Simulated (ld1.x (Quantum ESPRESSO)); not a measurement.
# A PAW potential for gold, from input to tests, part 2 of 2

Task: generate the file, and judge it by its errors in other configurations, its logarithmic derivatives, its ghosts and its cutoff.

ld1.x (Quantum ESPRESSO) 7.5; PBE, scalar-relativistic. The steps go on from the part before.

### Step 3. Configuration tests

Au.test.in reads:

```
 &input
   title='Au', zed=79., rel=1, dft='PBE', iswitch=2,
   config='[Xe] 4f14 5d10 6s1 6p0'
 /
 &test
   file_pseudo='Au.UPF', nconf=8,
   configts(1)='5d10 6s1 6p0',
   configts(2)='5d10 6s0 6p0',
   configts(3)='5d9 6s0 6p0',
   configts(4)='5d8 6s0 6p0',
   configts(5)='5d10 6s0.5 6p0',
   configts(6)='5d9 6s1 6p1',
   configts(7)='5d9 6s2 6p0',
   configts(8)='5d9 6s1 6p0'
 /
```

On the command line:

```sh
$ ld1.x < Au.test.in > Au.test.out
```

Au.test.out, the pseudopotential blocks:

```text
     ---------------------- Testing the pseudopotential ----------------------

     Au
     scalar relativistic calculation

     atomic number is 79.00   valence charge is 11.00
     dft =SLA  PW   PBX  PBC   lsd =0 sic =0 latt =0  beta=0.20 tr2=1.0E-14
     mesh =1279 r(mesh) = 100.03820 xmin = -7.00 dx = 0.01250

     n l     nl             e AE (Ry)        e PS (Ry)    De AE-PS (Ry)
     3 2     5D   1(10.00)       -0.50544       -0.50544        0.00000
     1 0     6S   1( 1.00)       -0.42349       -0.42350        0.00000
     2 1     6P   1( 0.00)       -0.05661       -0.05661        0.00000

     eps = 3.2E-18  iter =  4

     Etot =  -38023.750736 Ry,  -19011.875368 Ha, -517339.483893 eV
     Etotps =  -774.904619 Ry,    -387.452310 Ha,  -10543.114451 eV

     Ekin =     161.673866 Ry,      80.836933 Ha,    2199.685007 eV
     Encl =    -276.369490 Ry,    -138.184745 Ha,   -3760.198463 eV
     Ehrt =      64.367626 Ry,      32.183813 Ha,     875.766160 eV
     Ecxc =    -724.576621 Ry,    -362.288311 Ha,   -9858.367156 eV
     (Ecc =      -8.806520 Ry,      -4.403260 Ha,    -119.818813 eV)

     ---------------------- End of pseudopotential test ----------------------

     ---------------------- Testing the pseudopotential ----------------------

     Au
     [...]
     n l     nl             e AE (Ry)        e PS (Ry)    De AE-PS (Ry)
     3 2     5D   1(10.00)       -1.12658       -1.12599       -0.00059
     1 0     6S   1( 0.00)       -0.97100       -0.97150        0.00050
     2 1     6P   1( 0.00)       -0.49333       -0.49386        0.00053

     eps = 7.8E-16  iter = 11

     Etot =  -38023.059216 Ry,  -19011.529608 Ha, -517330.075284 eV
     Etotps =  -774.212575 Ry,    -387.106287 Ha,  -10533.698706 eV
     dEtot_ae =       0.691520 Ry
     dEtot_ps =       0.692045 Ry,   Delta E=      -0.000525 Ry

     [...]
     ---------------------- End of pseudopotential test ----------------------

     ---------------------- Testing the pseudopotential ----------------------

     Au
     [...]
     n l     nl             e AE (Ry)        e PS (Ry)    De AE-PS (Ry)
     3 2     5D   1( 9.00)       -2.00902       -2.01472        0.00570  !
     1 0     6S   1( 0.00)       -1.67262       -1.67367        0.00105
     2 1     6P   1( 0.00)       -1.07406       -1.07520        0.00114

     eps = 7.7E-15  iter = 11

     Etot =  -38021.500442 Ry,  -19010.750221 Ha, -517308.867094 eV
     Etotps =  -772.651696 Ry,    -386.325848 Ha,  -10512.461866 eV
     dEtot_ae =       2.250293 Ry
     dEtot_ps =       2.252923 Ry,   Delta E=      -0.002630 Ry

     [...]
     ---------------------- End of pseudopotential test ----------------------

     ---------------------- Testing the pseudopotential ----------------------

     Au
     [...]
     n l     nl             e AE (Ry)        e PS (Ry)    De AE-PS (Ry)
     3 2     5D   1( 8.00)       -2.98610       -3.00745        0.02135  !
     1 0     6S   1( 0.00)       -2.44533       -2.45077        0.00545  !
     2 1     6P   1( 0.00)       -1.73688       -1.74010        0.00322

     eps = 1.2E-15  iter =  9

     Etot =  -38019.010518 Ry,  -19009.505259 Ha, -517274.989951 eV
     Etotps =  -770.148566 Ry,    -385.074283 Ha,  -10478.405055 eV
     dEtot_ae =       4.740217 Ry
     dEtot_ps =       4.756053 Ry,   Delta E=      -0.015836 Ry

     [...]
     ---------------------- End of pseudopotential test ----------------------

     ---------------------- Testing the pseudopotential ----------------------

     Au
     [...]
     n l     nl             e AE (Ry)        e PS (Ry)    De AE-PS (Ry)
     3 2     5D   1(10.00)       -0.80563       -0.80534       -0.00030
     1 0     6S   1( 0.50)       -0.68907       -0.68933        0.00026
     2 1     6P   1( 0.00)       -0.26240       -0.26262        0.00022

     eps = 7.5E-15  iter = 11

     Etot =  -38023.473458 Ry,  -19011.736729 Ha, -517335.711335 eV
     Etotps =  -774.627171 Ry,    -387.313585 Ha,  -10539.339567 eV
     dEtot_ae =       0.277278 Ry
     dEtot_ps =       0.277449 Ry,   Delta E=      -0.000171 Ry

     [...]
     ---------------------- End of pseudopotential test ----------------------

     ---------------------- Testing the pseudopotential ----------------------

     Au
     [...]
     n l     nl             e AE (Ry)        e PS (Ry)    De AE-PS (Ry)
     3 2     5D   1( 9.00)       -0.80785       -0.81256        0.00471
     1 0     6S   1( 1.00)       -0.59863       -0.59839       -0.00025
     2 1     6P   1( 1.00)       -0.15364       -0.15328       -0.00036

     eps = 5.8E-15  iter = 20

     Etot =  -38023.199732 Ry,  -19011.599866 Ha, -517331.987110 eV
     Etotps =  -774.351677 Ry,    -387.175838 Ha,  -10535.591281 eV
     dEtot_ae =       0.551003 Ry
     dEtot_ps =       0.552943 Ry,   Delta E=      -0.001939 Ry

     [...]
     ---------------------- End of pseudopotential test ----------------------

     ---------------------- Testing the pseudopotential ----------------------

     Au
     [...]
     n l     nl             e AE (Ry)        e PS (Ry)    De AE-PS (Ry)
     3 2     5D   1( 9.00)       -0.65775       -0.66138        0.00363
     1 0     6S   1( 2.00)       -0.48970       -0.48898       -0.00072
     2 1     6P   1( 0.00)       -0.08110       -0.08040       -0.00070

     eps = 2.6E-16  iter = 10

     Etot =  -38023.626286 Ry,  -19011.813143 Ha, -517337.790677 eV
     Etotps =  -774.778449 Ry,    -387.389224 Ha,  -10541.397810 eV
     dEtot_ae =       0.124449 Ry
     dEtot_ps =       0.126171 Ry,   Delta E=      -0.001722 Ry

     [...]
     ---------------------- End of pseudopotential test ----------------------

     ---------------------- Testing the pseudopotential ----------------------

     Au
     [...]
     n l     nl             e AE (Ry)        e PS (Ry)    De AE-PS (Ry)
     3 2     5D   1( 9.00)       -1.29887       -1.30305        0.00417
     1 0     6S   1( 1.00)       -1.05448       -1.05449        0.00001
     2 1     6P   1( 0.00)       -0.54241       -0.54205       -0.00036

     eps = 6.6E-16  iter =  9

     Etot =  -38022.859664 Ry,  -19011.429832 Ha, -517327.360245 eV
     Etotps =  -774.011925 Ry,    -387.005963 Ha,  -10530.968730 eV
     dEtot_ae =       0.891072 Ry
     dEtot_ps =       0.892694 Ry,   Delta E=      -0.001622 Ry

     [...]
     ---------------------- End of pseudopotential test ----------------------
```

Energies count from the reference configuration 5d10 6s1 6p0; the error is all-electron less pseudo.

| valence configuration | charge | ΔE all-electron (eV) | error AE − PS (meV) |
| --- | --- | --- | --- |
| 5d10 6s0 6p0 | +1 | 9.409 | -7.1 |
| 5d9 6s0 6p0 | +2 | 30.617 | -36 |
| 5d8 6s0 6p0 | +3 | 64.494 | -215 |
| 5d10 6s0.5 6p0 | +0.5 | 3.773 | -2.3 |
| 5d9 6s1 6p1 | 0 | 7.497 | -26 |
| 5d9 6s2 6p0 | 0 | 1.693 | -23 |
| 5d9 6s1 6p0 | +1 | 12.124 | -22 |

### Step 4. Scattering by logarithmic derivatives

Taken from the files of the generation run. The phase is arctan(r·u′/u) with u = r·R, unwrapped, with energies in Ry. A pole is an energy at which the radial function vanishes at the test radius. The pseudo phase is shifted by a multiple of π to meet the all-electron one at the reference energy. Levels narrower than the energy grid can be missing from the poles. The last column is the largest difference on the grid between −1 and +1 Ry.

```tsv
channel	radius (bohr)	reference (Ry)	poles AE	poles PS	window around the reference with phases within 0.05 rad (Ry)	largest difference near zero (rad)
s	3.53	-0.42	0.07, 4.31	0.07, 4.28	the whole range	0.000
p	3.53	-0.06	1.03	1.02	below 2.6	0.002
d	3.53	-0.51	-0.44, 2.72	-0.44, 2.71	below 4.1	0.003
```

Phases (rad) along the scan:

```
E (Ry)    d AE    d PS    s AE    s PS
 -3.00   1.411   1.411   1.392   1.392
 -2.52   1.396   1.396   1.371   1.371
 -2.04   1.377   1.377   1.339   1.339
 -1.56   1.349   1.349   1.284   1.284
 -1.08   1.296   1.296   1.146   1.146
 -0.60   0.794   0.793   0.084   0.084
 -0.12  -1.826  -1.826  -1.470  -1.470
  0.36  -2.013  -2.014  -1.666  -1.666
  0.84  -2.577  -2.580  -1.790  -1.790
  1.32  -4.065  -4.066  -1.990  -1.990
  1.80  -4.502  -4.502  -2.760  -2.761
  2.28  -4.641  -4.641  -4.165  -4.167
  2.76  -4.718  -4.719  -4.488  -4.489
  3.24  -4.779  -4.783  -4.601  -4.602
  3.72  -4.846  -4.860  -4.662  -4.663
  4.20  -4.958  -5.017  -4.704  -4.706
  4.68  -5.294  -5.923  -4.739  -4.743
```

### Step 5. Plane-wave convergence, by spherical Bessel functions

A separate test, outside the generator: the pseudo-atom's Hamiltonian at the reference potential is diagonalised in spherical Bessel functions j_l(qr) that vanish at 20 bohr, with q² up to the cutoff.

All-electron valence levels (Ry): 6s -0.4235, 6p -0.0566, 5d -0.5054. The lowest levels of each channel (Ry) by cutoff; the last column sums, over occupied levels, occupation times the distance from the level at 400 Ry. A positive value at high cutoff is not a bound level.

```
cutoff (Ry)     s #1     s #2     p #1     p #2     d #1    f #1  Σ f·Δε (mRy)
          8  -0.6749  -0.4188  -0.0565   0.0580  -0.0430  0.1148        4629.5
         10  -1.7235  -0.4230  -0.0566   0.0580  -0.3590  0.1148        1465.4
         12  -2.5761  -0.4231  -0.0566   0.0580  -0.4755  0.1148         299.8
         15  -3.2255  -0.4232  -0.0566   0.0580  -0.5014  0.1148          41.0
         18  -3.8915  -0.4234  -0.0566   0.0580  -0.5050  0.1148           5.1
         21  -4.1742  -0.4235  -0.0566   0.0580  -0.5050  0.1148           4.6
         25  -4.3584  -0.4235  -0.3643  -0.0566  -0.5052  0.1148           2.5
         30  -4.5048  -0.4235  -2.1271  -0.0566  -0.5054  0.1148           0.5
         35  -4.5618  -0.4235  -2.8313  -0.0566  -0.5054  0.1148           0.4
         40  -4.5805  -0.4235  -3.0312  -0.0566  -0.5054  0.1148           0.2
        400  -4.5889  -0.4235  -3.2149  -0.0566  -0.5054  0.1148           0.0
```

The sum stays within 10 mRy from 18 Ry and within 1 mRy from 30 Ry. The sum leaves out empty levels, which can need more. Ghost test: ghost states, bound below the all-electron valence or empty levels of the same l: s at -62.4 eV, p at -43.7 eV.

### Step 6. Results

What follows sums up all 2 parts.

| quantity | value |
| --- | --- |
| cutoffs for 10 and 1 mRy, occupied levels | 18 Ry and 30 Ry |
| bound ghosts | s at -62.43 eV, p at -43.74 eV |
| largest test error (AE − PS) | -215 meV, for 5d8 6s0 6p0 |
| largest phase difference near zero energy, channels read | 0.003 rad |
| lowest eigenvalue of the overlap (Bessel basis) | 0.029 (p) |

In words: A bound ghost (s, p) makes it unfit for use: electrons can fall into a state that the atom doesn't have. The worst unpolarised test, 5d8 6s0 6p0, is off by 215 meV on 64.5 eV; by total energies transferability rates as poor. That test lies far up in energy; among those under 40 eV, nearer to bonding, the largest error is 36 meV. The potential is soft on the atom at that tolerance: the looser tolerance needs 18 Ry. The slowest occupied level is 5d: taken alone it needs 18 Ry to come within 1 mRy, against 10 Ry for 6s. Near zero energy the phases of the channels with partial waves agree within 0.003 rad.

The calculation behind this took 2.8 s of wall time on one thread of Arm Neoverse V1. The machine was shared with other jobs, which can slow a run.
